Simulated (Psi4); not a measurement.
# U-wB97X-V/def2-SVP (core potential) run of CH2NOSn (SMILES O=C=[N][SnH2])

What is the energy change on altering one bond length of CH2NOSn at U-wB97X-V/def2-SVP (core potential)? 

The results are computed with Psi4 1.11.

2 further runs of the same task are left out: 2 set aside as unsound or not needed.

### Step 1. The molecule

CH2NOSn: 6 atoms, total charge 0, spin state doublet. As SMILES, `O=C=[N][SnH2]`. Geometry: relaxed at PBE0-D4/def2-TZVP.

Bond lengths: O1–C2 1.169 Å, C2–N3 1.200 Å, N3–Sn4 2.028 Å, Sn4–H5 1.720 Å, Sn4–H6 1.722 Å. Angles: O1–C2–N3 177.0°, C2–N3–Sn4 143.1°, N3–Sn4–H5 103.3°, N3–Sn4–H6 104.0°, H5–Sn4–H6 112.0°.

### Step 2. The energy at U-wB97X-V/def2-SVP (core potential)

job.in

```
memory 2200 MB

molecule geom {
  0 2
  O      1.570300    -2.129800     1.227400
  C      1.069400    -1.201300     0.724700
  N      0.608600    -0.217300     0.215700
  Sn    -1.068500     0.526400    -0.649600
  H     -0.474600     1.299100    -2.067100
  H     -1.663100     1.659000     0.502600
  symmetry c1
  no_reorient
  no_com
}

set basis def2-SVP
set reference uks
set puream true
set e_convergence 1e-09
set d_convergence 1e-08
set scf_type pk
set dft_radial_points 99
set dft_spherical_points 590
set maxiter 100

e_tot, wfn = energy("wb97x-v", return_wfn=True)
print_variables()
```

On the command line:

```sh
$ psi4 -i job.in -o job.out -n 1
```

job.out:

```text
[...]
    !!!  WARNING: ECP capability is in beta. Please check occupations closely.  !!!
[...]
  Running in c1 symmetry.
[...]
  Nuclear repulsion =  157.383906890994979
[...]
  Multiplicity = 2
[...]
  Nalpha       = 23
  Nbeta        = 22
[...]
    Number of basis functions: 78
[...]
   @UKS iter   1:  -383.16534500860752   -1.92955e+00   8.42794e-03 DIIS/ADIIS
[...]
   @UKS iter  14:  -383.34654406891320   -7.84439e-12   6.25645e-09 DIIS
[...]
   @S^2 Observed:                7.527701954E-01
[...]
    Orbital Energies [Eh]
    ---------------------
    Alpha Occupied:
       1A    -19.250314     2A    -14.424619     3A    -10.408741
       4A     -5.238199     5A     -3.587724     6A     -3.585653
       7A     -3.581947     8A     -1.210423     9A     -1.177441
      10A     -1.169877    11A     -1.169431    12A     -1.165936
      13A     -1.165389    14A     -1.034243    15A     -0.691440
      16A     -0.602172    17A     -0.569003    18A     -0.567260
      19A     -0.530399    20A     -0.458598    21A     -0.413759
      22A     -0.384510    23A     -0.317767
    Alpha Virtual:
      24A      0.056340    25A      0.100933    26A      0.108239
[...]
  @UKS Final Energy:  -383.34654406891320
   => Energetics <=
    Nuclear Repulsion Energy =            157.3839068909949788
    One-Electron Energy =                -918.5520113682938472
    Two-Electron Energy =                 405.1819181782215082
    DFT Exchange-Correlation Energy =     -27.5371063676641725
    Empirical Dispersion Energy =           0.0000000000000000
    VV10 Nonlocal Energy =                  0.1767485978282718
    Total Energy =                       -383.3465440689132038
[...]
 Multipole Moments:
 ------------------------------------------------------------------------------------
     Multipole            Electronic (a.u.)      Nuclear  (a.u.)        Total (a.u.)
 ------------------------------------------------------------------------------------
 L = 1.  Multiply by 2.5417464519 to convert [e a0] to [Debye]
 Dipole X            :          3.4861933           -4.5461141           -1.0599208
 Dipole Y            :         21.7774755          -21.2186008            0.5588747
 Dipole Z            :         -0.2652723           -0.3371271           -0.6023995
 Magnitude           :                                                    1.3411406
[...]
```

Run time: 56 s. Hardware: 1 thread of AMD EPYC 9R45 (Zen 5), shared host; peak memory 0.93 GiB.

### Step 3. The distorted shape at the same level

run.py

```python
import numpy as np
from ase.calculators.psi4 import Psi4
from ase import Atoms

mol = Atoms(['O', 'C', 'N', 'Sn', 'H', 'H'], positions=[
    [1.392116, -2.361628, 1.652683],
    [0.891216, -1.433128, 1.149983],
    [0.430416, -0.449128, 0.640983],
    [-1.246684, 0.294572, -0.224317],
    [-0.474600, 1.299100, -2.067100],
    [-1.841284, 1.427172, 0.927883],
])
calc = Psi4(atoms=mol, method='wb97x-v', basis='def2-SVP', memory='2200MB', num_threads=1, charge=0, multiplicity=2, label='psi4-calc', reference='uks')
calc.psi4.set_options({'puream': True, 'e_convergence': 1e-09, 'd_convergence': 1e-08, 'scf_type': 'pk', 'dft_radial_points': 99, 'dft_spherical_points': 590, 'maxiter': 100})
mol.calc = calc

print(f'energy: {mol.get_potential_energy():.6f} eV')
```

On the command line:

```sh
$ python run.py
```

psi4-calc.dat:

```text
[...]
    !!!  WARNING: ECP capability is in beta. Please check occupations closely.  !!!
[...]
  Running in c1 symmetry.
[...]
  Nuclear repulsion =  155.524930531524546
[...]
  Multiplicity = 2
[...]
  Nalpha       = 23
  Nbeta        = 22
[...]
    Number of basis functions: 78
[...]
   @UKS iter   1:  -383.12990281511162   -1.97840e+00   8.41334e-03 DIIS/ADIIS
[...]
   @UKS iter  17:  -383.31245630435814   -3.35376e-12   7.81274e-09 DIIS
[...]
   @S^2 Observed:                7.731631558E-01
[...]
    Orbital Energies [Eh]
    ---------------------
    Alpha Occupied:
       1A    -19.255761     2A    -14.430442     3A    -10.414760
       4A     -5.247526     5A     -3.597425     6A     -3.594686
       7A     -3.590721     8A     -1.215622     9A     -1.185030
      10A     -1.178796    11A     -1.176671    12A     -1.174523
      13A     -1.172972    14A     -1.040284    15A     -0.686994
      16A     -0.605861    17A     -0.573601    18A     -0.571712
      19A     -0.526035    20A     -0.436656    21A     -0.416873
      22A     -0.387239    23A     -0.325016
    Alpha Virtual:
      24A      0.022815    25A      0.058890    26A      0.101235
[...]
  @UKS Final Energy:  -383.31245630435814
   => Energetics <=
    Nuclear Repulsion Energy =            155.5249305315245465
    One-Electron Energy =                -914.6110813722888224
    Two-Electron Energy =                 403.0864653083569920
    DFT Exchange-Correlation Energy =     -27.4898097880534102
    Empirical Dispersion Energy =           0.0000000000000000
    VV10 Nonlocal Energy =                  0.1770390161025819
    Total Energy =                       -383.3124563043581361
[...]
 Multipole Moments:
 ------------------------------------------------------------------------------------
     Multipole            Electronic (a.u.)      Nuclear  (a.u.)        Total (a.u.)
 ------------------------------------------------------------------------------------
 L = 1.  Multiply by 2.5417464519 to convert [e a0] to [Debye]
 Dipole X            :        -40.2995619           39.1709152           -1.1286468
 Dipole Y            :         28.8418964          -28.4621978            0.3796986
 Dipole Z            :        -24.2833676           24.0436962           -0.2396714
 Magnitude           :                                                    1.2146839
[...]
```

The script printed:

```text
energy: -10430.463216 eV
```

Wall time 65 s (1 thread of AMD EPYC 9R45 (Zen 5), shared host); peak memory 0.91 GiB.

### Step 4. Results

Level: U-wB97X-V/def2-SVP (core potential).

| quantity | value |
| --- | --- |
| first shape: total energy | -383.34654 Eh |
| first shape: dipole moment | 3.41 D |
| first shape: HOMO energy (highest over α and β) | -8.65 eV |
| first shape: LUMO energy (lowest over α and β) | -1.83 eV |
| first shape: ⟨S²⟩ | 0.753 |
| distorted shape: total energy | -383.31246 Eh |
| distorted shape: dipole moment | 3.09 D |
| distorted shape: HOMO energy (highest over α and β) | -8.84 eV |
| distorted shape: LUMO energy (lowest over α and β) | -2.19 eV |
| distorted shape: ⟨S²⟩ | 0.773 |
| energy change with the Sn4–H5 bond stretched from 1.720 to 2.236 Å | 0.928 eV |

What this shows: With the Sn4–H5 bond stretched from 1.720 to 2.236 Å the energy rises by 0.93 eV (89.5 kJ/mol). The first shape isn't relaxed at this level, so the change isn't measured from a minimum.
